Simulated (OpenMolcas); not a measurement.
# A workflow on F

Wanted: a series of 9 runs (ROHF/cc-pVDZ, CASSCF(7,4)/cc-pVDZ, CASPT2(7,4)/cc-pVDZ, CASPT2[IPEA 0](7,4)/cc-pVDZ, SC-NEVPT2(7,4)/cc-pVDZ, PC-NEVPT2(7,4)/cc-pVDZ, MC-PDFT[tPBE](7,4)/cc-pVDZ, MC-PDFT[ftPBE](7,4)/cc-pVDZ, and more) of F. 

The results are computed with OpenMolcas 26.06.

88 further runs of the same task are left out: 88 set aside as unsound or not needed.

**1. A single-point energy at ROHF/cc-pVDZ (run 1)**

step1.input

```
* F Hartree-Fock
>>> EXPORT MOLCAS_PRINT=2

&GATEWAY
 BasLib=$CurrDir
 Coord
 1
 angstrom
 F        0.000000       0.000000       0.000000
 Basis=cc-pVDZ
 Group=NoSym

&SEWARD

&SCF
 UHF
 Spin=2
 PrOrbitals=1 2

&RASSCF
 FileOrb=$Project.UnaOrb
 Spin=2
 Nactel=1 0 0
 Inactive=4
 Ras2=1
 OutOrbitals=Canonical
 OrbListing=Few
```

The basis set cc-pVDZ is read from a file made from the Basis Set Exchange's data (not shown).

Started as:

```
$ export MOLCAS_MEM=1860
$ pymolcas step1.input > step1.log
```

The log of the run:

```text
--- Start Module: gateway ---
[...]
--- Stop Module: gateway /rc=_RC_ALL_IS_WELL_ ---
[...]
      Basis functions           14
[...]
--- Start Module: scf ---
[...]
       Convergence after   9 Iterations
[...]
::    Total SCF energy                                -99.3752403031
[...]
      Total spin, S                                     0.5010024338
[...]
--- Stop Module: scf /rc=_RC_ALL_IS_WELL_ ---
--- Start Module: rasscf ---
[...]
      Number of active orbitals                  1
[...]
      Spin quantum number                      0.5
[...]
      Active orbitals                            1
[...]
      Number of CSFs                             1
[...]
      Number of root(s) required                 1
[...]
      Convergence after  5 iterations
[...]
      printout of CI-coefficients larger than  0.05 for root  1
      energy=     -99.371862
      conf/sym  1     Coeff  Weight
             1  u   1.00000 1.00000
      Natural orbitals and occupation numbers for root  1
      sym 1:   1.000000
      ************************************************************************************************************************
      *                                                    Final results                                                     *
[...]
::    RASSCF root number  1 Total energy:    -99.37186194
[...]
      Total electronic charge=    9.000000
      Total            charge=    0.000000
[...]
      Dipole Moment (debye):
      Origin of the operator (angstrom)=    0.0000    0.0000    0.0000
                   X=  1.7344E-16               Y= -4.2444E-17               Z=  1.4845E-16           Total=  2.3221E-16
      Quadrupole Moment (debye*angstrom):
[...]
--- Stop Module: rasscf /rc=_RC_ALL_IS_WELL_ ---
[...]
```

Wall time 1.6 s (1 thread of Intel Xeon 6975P-C (Granite Rapids), shared host); peak memory 0.37 GiB.

**2. The F atom: the energy at CASSCF(7,4)/cc-pVDZ (run 2)**

step2.inp

```
* F CASSCF
>>> EXPORT MOLCAS_PRINT=2
&GATEWAY
BasLib
$CurrDir
Coord
1
angstrom
F        0.000000       0.000000       0.000000
Basis
cc-pVDZ
Group
NoSym
&SEWARD
&RASSCF
FileOrb
$CurrDir/step1.RasOrb
Spin
2
Nactel
7 0 0
Inactive
1
Ras2
4
OrbListing
Few
OrbAppear
Compact
```

The basis set cc-pVDZ is read from a file made from the Basis Set Exchange's data (not shown).

Run the same way, it converges to -99.37186 Eh (log not shown).

Run 3 isn't shown in full; the table further down has it.

**3. The F atom: the energy at CASPT2[IPEA 0](7,4)/cc-pVDZ (run 4)**

step4.input

```
>>> EXPORT MOLCAS_PRINT=2

&GATEWAY
  BasLib = $CurrDir
  Coord
  1
  angstrom
  F        0.000000       0.000000       0.000000
  Basis = cc-pVDZ
  Group = NoSym

&SEWARD

&RASSCF
  FileOrb = $CurrDir/step2.RasOrb
  Spin = 2
  Nactel = 7 0 0
  Inactive = 1
  Ras2 = 4
  OrbListing = Few
  OrbAppear = Compact

&CASPT2
  IPEA = 0
  Imaginary = 0.1
  Frozen = 1
```

The basis set cc-pVDZ is read from a file made from the Basis Set Exchange's data (not shown).

Started as:

```
$ export MOLCAS_MEM=1860
$ pymolcas step4.input > step4.log
```

The log of the run (excerpt; [...] marks lines left out):

```text
--- Start Module: gateway ---
[...]
--- Stop Module: gateway /rc=_RC_ALL_IS_WELL_ ---
[...]
      Basis functions           14
[...]
--- Start Module: rasscf ---
[...]
      Number of active orbitals                  4
[...]
      Spin quantum number                      0.5
[...]
      Active orbitals                            4
[...]
      Number of CSFs                             4
[...]
      Number of root(s) required                 1
[...]
 ###    WARNING: Problems in orbital optimization.                           ###
 ###############################################################################
  Warning: In symmetry  1, orbital p=   2 has diagonal density matrix element D(p,p) close to two. (2 - D(p,p))=  8.881784E-16
[...]
 ###    WARNING: Problems in orbital optimization.                           ###
 ###############################################################################
  Warning: In symmetry  1, orbital p=   2 has diagonal density matrix element D(p,p) close to two. (2 - D(p,p))=  0.000000E+00
[...]
      Convergence after  4 iterations
[...]
      printout of CI-coefficients larger than  0.05 for root  1
      energy=     -99.371862
      conf/sym  1111     Coeff  Weight
             1  222u   1.00000 1.00000
      Natural orbitals and occupation numbers for root  1
      sym 1:   2.000000   2.000000   2.000000   1.000000
      ************************************************************************************************************************
      *                                                    Final results                                                     *
[...]
::    RASSCF root number  1 Total energy:    -99.37186194
[...]
      Total electronic charge=    9.000000
      Total            charge=   -0.000000
[...]
      Dipole Moment (debye):
      Origin of the operator (angstrom)=    0.0000    0.0000    0.0000
                   X=  1.7344E-16               Y= -4.2444E-17               Z=  1.4845E-16           Total=  2.3221E-16
      Quadrupole Moment (debye*angstrom):
[...]
--- Stop Module: rasscf /rc=_RC_ALL_IS_WELL_ ---
--- Start Module: caspt2 ---
[...]
      E2 (Variational):          -0.1481553049
      Total energy:             -99.5200172450
[...]
      Reference weight:           0.97391
[...]
::    CASPT2 Root  1     Total energy:    -99.52001725
[...]
--- Stop Module: caspt2 /rc=_RC_ALL_IS_WELL_ ---
[...]
```

Run time: 1.1 s. Hardware: 1 thread of Intel Xeon 6975P-C (Granite Rapids), shared host; peak memory 0.37 GiB.

Runs 5 to 8 aren't shown in full; the table further down has their settings and results.

**4. The F atom: a single-point energy at MRCI(7,4)/cc-pVDZ (run 9)**

step9.inp

```
&GATEWAY
 BASLIB
 $CurrDir
 COORD
 1
 angstrom
 F        0.000000       0.000000       0.000000
 BASIS
 cc-pVDZ
 GROUP
 NoSym

&SEWARD

&RASSCF
 FILEORB
 $CurrDir/step2.RasOrb
 SPIN
 2
 NACTEL
 7 0 0
 INACTIVE
 1
 RAS2
 4
 ORBLISTING
 Few
 ORBAPPEAR
 Compact

&MOTRA
 LUMORB
 FROZEN
 1

&GUGA
 ELECTRONS
 7
 SPIN
 2
 INACTIVE
 0
 ACTIVE
 4
 CIALL
 1

&MRCI
 SDCI
```

The basis set cc-pVDZ is read from a file made from the Basis Set Exchange's data (not shown).

Run the same way, it converges to -99.52370 Eh (log not shown).

**5. The series**

```tsv
run	level	active rule	inactive	energy (Eh)	dipole moment (D) of the reference	wall time
1	ROHF/cc-pVDZ	–	–	-99.371862	0.00	1.6 s
2	CASSCF(7,4)/cc-pVDZ	full valence	1	-99.371862	0.00	1.1 s
3	CASPT2(7,4)/cc-pVDZ	full valence	1	-99.518267	0.00	1.2 s
4	CASPT2[IPEA 0](7,4)/cc-pVDZ	full valence	1	-99.520017	0.00	1.1 s
5	SC-NEVPT2(7,4)/cc-pVDZ	full valence	1	-99.499851	0.00	1.1 s
6	PC-NEVPT2(7,4)/cc-pVDZ	full valence	1	-99.500125	0.00	1.2 s
7	MC-PDFT[tPBE](7,4)/cc-pVDZ	full valence	1	-99.615401	0.00	1.3 s
8	MC-PDFT[ftPBE](7,4)/cc-pVDZ	full valence	1	-99.646141	0.00	1.3 s
9	MRCI(7,4)/cc-pVDZ	full valence	1	-99.523704	0.00	1.4 s
```

**6. What came out**

```
                                     quantity         value
                  F atom, run 9: total energy  -99.52370 Eh
F atom, run 9: dipole moment (CASSCF density)        0.00 D
```

Below the ROHF energy at the same shape and in the same basis (cc-pVDZ): CASSCF(7,4) +0.0 mEh; CASPT2(7,4) -146.4 mEh; CASPT2[IPEA 0](7,4) -148.2 mEh; SC-NEVPT2(7,4) -128.0 mEh; PC-NEVPT2(7,4) -128.3 mEh; MRCI(7,4) -151.8 mEh. Active-space methods hold only the correlation inside their space unless a perturbation or CI step follows. All runs together took 12 s, the longest 1.6 s.
